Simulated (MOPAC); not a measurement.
# C2H7In (SMILES [CH3][InH][CH3]) at PM6-D3H4

Aim: the vertical ionisation energy of C2H7In at PM6-D3H4, from 2 runs. 

The results are computed with MOPAC 23.2.5.

9 further runs of the same task are left out: 1 that didn't finish, 8 set aside as unsound or not needed.

### Step 1. The structure to begin with

The species is C2H7In (10 atoms), meant as a singlet with charge 0. SMILES: `[CH3][InH][CH3]`. The shape was relaxed beforehand at PM6-D3H4.

Bond lengths: C1–In2 2.138 Å, In2–C3 2.138 Å, C1–H4 1.098 Å, C1–H5 1.098 Å, C1–H6 1.096 Å, In2–H7 1.836 Å, C3–H8 1.096 Å, C3–H9 1.098 Å, C3–H10 1.098 Å. Some angles: C1–In2–C3 115.1°, C1–In2–H7 122.4°, C3–In2–H7 122.4°, In2–C1–H4 107.3°, In2–C1–H5 107.4°, In2–C1–H6 108.4°, In2–C3–H8 108.4°, In2–C3–H9 107.4°, In2–C3–H10 107.3°, H4–C1–H5 110.9°.

### Step 2. The harmonic vibrations at PM6-D3H4

File job.mop:

```
THERMO(200,600,200) FORCE PM6-D3H4 AUX(PRECISION=9) THREADS=1


C -1.220250 1 1.055572 1 -0.838902 1
In 0.698651 1 0.465310 1 -0.103822 1
C 0.741993 1 -1.412087 1 0.918147 1
H -1.548394 1 0.286990 1 -1.550444 1
H -1.898919 1 1.107350 1 0.022143 1
H -1.118408 1 2.032508 1 -1.325926 1
H 2.200496 1 1.495925 1 -0.333554 1
H 1.772058 1 -1.607579 1 1.238652 1
H 0.391154 1 -2.176683 1 0.213176 1
H 0.064586 1 -1.332043 1 1.778033 1
```

Run with:

```
$ mopac job.mop
```

job.out:

```text
MOPAC v23.2.5
PM6-D3H4 CALCULATION RESULTS
[...]
           Empirical Formula: C2 H7 In  =    10 atoms
      MOLECULAR POINT GROUP   :   C2v
[...]
 DIPOLE           X         Y         Z       TOTAL
 POINT-CHG.     1.083    -1.705     0.000     2.020
 HYBRID        -0.620     0.976     0.000     1.156
 SUM            0.464    -0.730     0.000     0.865
          GRADIENT NORM =   0.00785
[...]
          ZERO POINT ENERGY      46.849 KCAL/MOL
[...]
 FREQUENCY           131.23         C  3 -- H  8         +17.1% (335.6%)      0.0%
[...]
 FREQUENCY           140.71         C  1 -- In 2         +15.1% (365.8%)      2.3%
[...]
 FREQUENCY          2703.64         C  1 -- H  6         +32.3% ( 59.0%)     99.4%
[...]
 FREQUENCY          2704.29         C  3 -- H  8         +32.4% ( 59.1%)     99.4%
[...]
 FREQUENCY          2869.46         C  1 -- H  6         +17.2% ( 38.9%)     98.5%
[...]
 FREQUENCY          2873.44         C  3 -- H  8         +17.0% ( 38.7%)     98.5%
[...]
   TEMP. (K)   PARTITION FUNCTION   H.O.F.    ENTHALPY  HEAT CAPACITY ENTROPY
                                   KCAL/MOL   CAL/MOLE    CAL/K/MOL  CAL/K/MOL
 298.00  VIB.     0.1267D+02                  2023.8266    14.0962    11.8366
         ROT.     0.3168D+05                   888.2803     2.9808    23.5749
         INT.     0.4012D+06                  2912.1069    17.0770    35.4114
         TRA.     0.1704D+28                  1480.4672     4.9680    40.8417
         TOT.                       51.511    4392.5740    22.0451    76.2532
 200.00  VIB.     0.4200D+01                   873.0339     9.3302     7.2170
         ROT.     0.1742D+05                   596.1613     2.9808    22.3862
[...]
           FORCE CONSTANT IN CARTESIAN COORDINATES (Millidynes/A)
    ATOM   CHEMICAL       X               Y               Z
   NUMBER   SYMBOL  FORCE CONSTANT  FORCE CONSTANT  FORCE CONSTANT
      1       C        4.736256        5.937740        5.790316
      2      In        5.204267        5.796636        0.921782
      3       C        5.769378        4.904617        5.790316
      4       H        0.853952        1.470851        3.102008
      5       H        0.853994        1.470830        3.101987
      6       H        0.897076        3.906773        0.646179
      7       H        1.213497        2.803458        0.076424
      8       H        4.189748        0.614101        0.646179
      9       H        0.964275        1.360528        3.102009
     10       H        0.964317        1.360507        3.101987
[...]
 * JOB ENDED NORMALLY *
[...]
```

Run time: 0.1 s. Hardware: 1 thread of Arm Neoverse N1, shared host.

### Step 3. The doublet cation: the energy at PM6-D3H4

File run.mop:

```
PM6-D3H4 CHARGE=1 UHF 1SCF DISP AUX(PRECISION=6) T=10M THREADS=1
job C2H7In

C     -1.220250 +1     1.055572 +1    -0.838902 +1
In     0.698651 +1     0.465310 +1    -0.103822 +1
C      0.741993 +1    -1.412087 +1     0.918147 +1
H     -1.548394 +1     0.286990 +1    -1.550444 +1
H     -1.898919 +1     1.107350 +1     0.022143 +1
H     -1.118408 +1     2.032508 +1    -1.325926 +1
H      2.200496 +1     1.495925 +1    -0.333554 +1
H      1.772058 +1    -1.607579 +1     1.238652 +1
H      0.391154 +1    -2.176683 +1     0.213176 +1
H      0.064586 +1    -1.332043 +1     1.778033 +1
```

Run with:

```
$ mopac run.mop
```

run.out:

```text
MOPAC v23.2.5
PM6-D3H4 CALCULATION RESULTS
[...]
           Empirical Formula: C2 H7 In  =    10 atoms
      MOLECULAR POINT GROUP   :   C2v
[...]
     SCF FIELD WAS ACHIEVED
[...]
                              SUM =        287.01705 KCAL/MOL = FINAL HEAT OF FORMATION
          TOTAL ENERGY            =       -382.84624 EV
          ELECTRONIC ENERGY       =      -1165.64112 EV
          CORE-CORE REPULSION     =        782.79488 EV
          COSMO AREA              =        116.71 SQUARE ANGSTROMS
          COSMO VOLUME            =        100.87 CUBIC ANGSTROMS
          IONIZATION POTENTIAL    =         16.215942 EV
          ALPHA SOMO LUMO (EV)    =        -16.683 -4.970
          BETA  SOMO LUMO (EV)    =        -16.216 -9.531
          NO. OF ALPHA ELECTRONS  =          9
          NO. OF BETA  ELECTRONS  =          8
          MOLECULAR WEIGHT        =        145.8973         POINT GROUP:  C2v
[...]
                             CARTESIAN COORDINATES
   1    C       -1.220250000     1.055572000    -0.838902000
   2   In        0.698651000     0.465310000    -0.103822000
   3    C        0.741993000    -1.412087000     0.918147000
   4    H       -1.548394000     0.286990000    -1.550444000
   5    H       -1.898919000     1.107350000     0.022143000
   6    H       -1.118408000     2.032508000    -1.325926000
   7    H        2.200496000     1.495925000    -0.333554000
   8    H        1.772058000    -1.607579000     1.238652000
   9    H        0.391154000    -2.176683000     0.213176000
  10    H        0.064586000    -1.332043000     1.778033000
           Empirical Formula: C2 H7 In  =    10 atoms
[...]
              NET ATOMIC CHARGES AND DIPOLE CONTRIBUTIONS
  ATOM NO.   TYPE          CHARGE      No. of ELECS.   s-Pop       p-Pop
    1          C          -0.504087        4.5041     1.13151     3.37258
    2         In           0.577570        2.4224     1.19263     1.22980
    3          C          -0.503766        4.5038     1.13156     3.37220
    4          H           0.202128        0.7979     0.79787
    5          H           0.202365        0.7976     0.79764
    6          H           0.196921        0.8031     0.80308
    7          H           0.227412        0.7726     0.77259
    8          H           0.196923        0.8031     0.80308
    9          H           0.202334        0.7977     0.79767
   10          H           0.202200        0.7978     0.79780
 DIPOLE           X         Y         Z       TOTAL
 POINT-CHG.     0.766     0.522    -0.115     0.934
 HYBRID        -0.074    -0.050     0.011     0.090
 SUM            0.692     0.472    -0.104     0.844
[...]
                    (S**2)  =    0.838038
[...]
 * JOB ENDED NORMALLY *
[...]
```

Run time: 0.04 s. Hardware: 1 thread of Arm Neoverse N1, shared host.

### Step 4. What came out

At PM6-D3H4:

```
                                          quantity           value
                run 2, PM6-D3H4: heat of formation   51.5 kcal/mol
       run 2, PM6-D3H4: lowest harmonic wavenumber        131 cm⁻¹
      run 2, PM6-D3H4: highest harmonic wavenumber       2873 cm⁻¹
                run 2, PM6-D3H4: zero-point energy    196.0 kJ/mol
                      doublet cation: total energy    -14.06934 Eh
        doublet cation: HOMO energy (over α and β)       -16.22 eV
        doublet cation: LUMO energy (over α and β)        -9.53 eV
                 doublet cation: dispersion energy    -1.73 kJ/mol
                 doublet cation: heat of formation  287.0 kcal/mol
                              doublet cation: ⟨S²⟩           0.838
vertical ionisation energy (to the doublet cation)       10.213 eV
```

In words: Removing an electron at fixed nuclei costs 10.21 eV (985 kJ/mol). All 24 modes (run 2, PM6-D3H4) are real, so the shape is a minimum at this level.
